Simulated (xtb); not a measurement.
# [B6H6S]2− ([closo-1-(SH)B6H5]2-) at GFN2-xTB

Wanted: a structure relaxation of [B6H6S]2− ([closo-1-(SH)B6H5]2-). 

The results are computed with xtb 6.7.1.

8 further runs of the same task are left out: 8 set aside as unsound or not needed.

### Step 1. The structure to begin with

[B6H6S]2−: 13 atoms, total charge -2, spin state singlet. The shape is that of a GFN2-xTB optimisation. The run starts from this shape.

Some bond lengths: B1–B2 1.679 Å, B1–B3 1.691 Å, B2–B3 1.723 Å, B2–B4 1.706 Å, B3–B4 1.698 Å, B1–B5 1.690 Å, B2–B5 1.722 Å, B4–B5 1.697 Å, B1–B6 1.683 Å, B3–B6 1.719 Å, B4–B6 1.705 Å, B5–B6 1.720 Å, B1–S7 2.097 Å, S7–H8 1.334 Å, B2–H9 1.246 Å, B3–H10 1.246 Å. Some angles: B1–B2–B3 59.6°, B1–B2–B4 88.2°, B1–B2–B5 59.6°, B3–B2–B4 59.4°, B3–B2–B5 90.0°, B4–B2–B5 59.3°, B2–B1–B3 61.5°, B2–B1–B5 61.5°, B2–B1–B6 92.7°, B2–B1–S7 135.8°.

### Step 2. A geometry optimisation at GFN2-xTB

Contents of input.inp:

```
$chrg -2
$spin 0
$end
```

Contents of geom.xyz:

```xyz
13

B      0.12162000     0.73546000    -0.42641000
B     -1.32133000     0.22740000     0.26527000
B      0.10677000     0.35418000     1.22066000
B     -0.50806000    -1.17247000     0.80366000
B     -0.48460000    -0.78486000    -0.84851000
B      0.94640000    -0.63580000     0.09417000
S      0.75313000     2.40162000    -1.53289000
H      1.96701000     1.89349000    -1.75463000
H     -2.48364000     0.66682000     0.35605000
H      0.41113000     0.93726000     2.27908000
H     -0.84171000    -2.18598000     1.45693000
H     -0.78283000    -1.36836000    -1.90969000
H      2.11611000    -1.06875000    -0.00369000
```

Run with:

```sh
$ xtb geom.xyz --gfn 2 -I input.inp -o vtight > out.txt
```

The log of the run:

```text
* xtb version 6.7.1
[...]
          :  # basis functions                  40          :
[...]
          :  # electrons                        32          :
[...]
          :  Hamiltonian                  GFN2-xTB          :
[...]
          :  net charge                         -2          :
          :  unpaired electrons                  0          :
[...]
   *** convergence criteria satisfied after 15 iterations ***
[...]
   *** GEOMETRY OPTIMIZATION CONVERGED AFTER 4 ITERATIONS ***
[...]
   *** convergence criteria satisfied after 3 iterations ***
[...]
         ::                     SUMMARY                     ::
         :::::::::::::::::::::::::::::::::::::::::::::::::::::
         :: total energy             -13.862401746229 Eh    ::
         :: gradient norm              0.000082285393 Eh/a0 ::
         :: HOMO-LUMO gap              2.625851392724 eV    ::
         ::.................................................::
         :: SCC energy               -13.972873654912 Eh    ::
         :: -> isotropic ES            0.499498644497 Eh    ::
         :: -> anisotropic ES          0.010570087598 Eh    ::
         :: -> anisotropic XC          0.004385592555 Eh    ::
         :: -> dispersion             -0.017714288213 Eh    ::
         :: repulsion energy           0.110471908683 Eh    ::
         :: add. restraining           0.000000000000 Eh    ::
         :: total charge              -2.000000000000 e     ::
         :::::::::::::::::::::::::::::::::::::::::::::::::::::
[...]
        16        2.0000            0.0671919               1.8284 (HOMO)
        17                          0.1636902               4.4542 (LUMO)
[...]
     #   Z          covCN         q      C6AA      α(0)
     1   5 B        4.681     0.105    20.893     7.365
     2   5 B        4.695     0.044    21.937     7.547
     3   5 B        4.695     0.044    21.935     7.546
     4   5 B        4.736     0.040    22.007     7.559
     5   5 B        4.695     0.044    21.935     7.546
     6   5 B        4.693     0.046    21.902     7.541
     7  16 S        1.735    -0.723   175.038    22.270
     8   1 H        0.923     0.074     2.042     2.235
     9   1 H        0.895    -0.331    28.935     8.417
    10   1 H        0.895    -0.332    28.974     8.423
    11   1 H        0.890    -0.340    31.103     8.728
    12   1 H        0.894    -0.332    29.086     8.439
    13   1 H        0.890    -0.339    30.779     8.683
[...]
     #   Z sym  total        # sym  WBO       # sym  WBO       # sym  WBO
 ---------------------------------------------------------------------------
     1   5 B    3.488 --     2 B    0.717     6 B    0.709     5 B    0.698
                             3 B    0.698     7 S    0.558
     2   5 B    3.695 --     9 H    0.874     1 B    0.717     4 B    0.673
                             5 B    0.657     3 B    0.656
     3   5 B    3.694 --    10 H    0.874     1 B    0.698     4 B    0.685
                             6 B    0.663     2 B    0.656
     4   5 B    3.692 --    11 H    0.866     3 B    0.685     5 B    0.685
                             2 B    0.673     6 B    0.670
     5   5 B    3.694 --    12 H    0.873     1 B    0.698     4 B    0.685
                             6 B    0.661     2 B    0.657
     6   5 B    3.692 --    13 H    0.868     1 B    0.709     4 B    0.670
                             3 B    0.663     5 B    0.661
     7  16 S    1.600 --     8 H    0.988     1 B    0.558
[...]
molecular dipole:
                 x           y           z       tot (Debye)
 q only:        0.147      -1.089       0.501
   full:        0.252      -1.367       0.604       3.852
molecular quadrupole (traceless):
[...]
          | TOTAL ENERGY              -13.862401746229 Eh   |
          | GRADIENT NORM               0.000082285393 Eh/α |
          | HOMO-LUMO GAP               2.625851392724 eV   |
           -------------------------------------------------
[...]
```

Standard error:

```text
normal termination of xtb
```

It also wrote xtbopt.xyz:

```text
13
 energy: -13.862401746229 gnorm: 0.000082285393 xtb: 6.7.1
B            0.12151926608175        0.73508900749879       -0.42654846280091
B           -1.32171110164492        0.22619774042488        0.26582570000630
B            0.10710924714276        0.35513741899859        1.21975130741080
B           -0.50809730855048       -1.17234350361915        0.80391720491237
B           -0.48455246388913       -0.78437356902883       -0.84937334898915
B            0.94600041859685       -0.63726052325181        0.09414829511548
S            0.75316398295140        2.40239220631735       -1.53392685171786
H            1.96818547911187        1.89549429475812       -1.75303441109546
H           -2.48420933837674        0.66634173903903        0.35612846111772
H            0.41169716790868        0.93811403983326        2.27880973646267
H           -0.84184536502779       -2.18621574077099        1.45746653094428
H           -0.78344448880712       -1.36860631256015       -1.90960049214105
H            2.11618450450287       -1.06995679763908       -0.00356366922520
```

Run time: 0.58 s. Hardware: 1 thread of Intel Xeon at 2.50GHz (Skylake/Cascade Lake), shared host.

Step by step:

| step | energy from the first frame kept (eV) |
| --- | --- |
| 0 | 0.0000 |
| 1 | 0.0000 |
| 2 | 0.0000 |
| 3 | 0.0000 |

After the run. Some bond lengths: B1–B2 1.680 Å, B1–B3 1.690 Å, B2–B3 1.723 Å, B2–B4 1.705 Å, B3–B4 1.698 Å, B1–B5 1.690 Å, B2–B5 1.722 Å, B4–B5 1.698 Å, B1–B6 1.684 Å, B3–B6 1.719 Å, B4–B6 1.704 Å, B5–B6 1.720 Å, B1–S7 2.099 Å, S7–H8 1.335 Å, B2–H9 1.246 Å, B3–H10 1.247 Å. Some angles: B1–B2–B3 59.5°, B1–B2–B4 88.2°, B1–B2–B5 59.5°, B3–B2–B4 59.4°, B3–B2–B5 90.0°, B4–B2–B5 59.4°, B2–B1–B3 61.5°, B2–B1–B5 61.5°, B2–B1–B6 92.7°, B2–B1–S7 135.8°.

### Step 3. Summary of results

Level: GFN2-xTB.

```
                      quantity          value
       total energy at the end   -13.86240 Eh
                   HOMO energy        1.83 eV
                   LUMO energy        4.45 eV
                 HOMO–LUMO gap        2.63 eV
             dispersion energy  -46.51 kJ/mol
mean polarisability (D4 model)    112.3 bohr³
```

**Reading.** At the final geometry: Some bond lengths: B1–B2 1.680 Å, B1–B3 1.690 Å, B2–B3 1.723 Å, B2–B4 1.705 Å, B3–B4 1.698 Å, B1–B5 1.690 Å, B2–B5 1.722 Å, B4–B5 1.698 Å, B1–B6 1.684 Å, B3–B6 1.719 Å, B4–B6 1.704 Å, B5–B6 1.720 Å, B1–S7 2.099 Å, S7–H8 1.335 Å, B2–H9 1.246 Å, B3–H10 1.247 Å. Some angles: B1–B2–B3 59.5°, B1–B2–B4 88.2°, B1–B2–B5 59.5°, B3–B2–B4 59.4°, B3–B2–B5 90.0°, B4–B2–B5 59.4°, B2–B1–B3 61.5°, B2–B1–B5 61.5°, B2–B1–B6 92.7°, B2–B1–S7 135.8°. The optimisation took 4 steps and changed the energy by -0.000 eV. Mulliken charges run from -0.72 on S7 to +0.10 on B1. The HOMO lies at positive energy, 1.83 eV: the electron is unbound at this level or held by a compact basis; values depend on the basis.
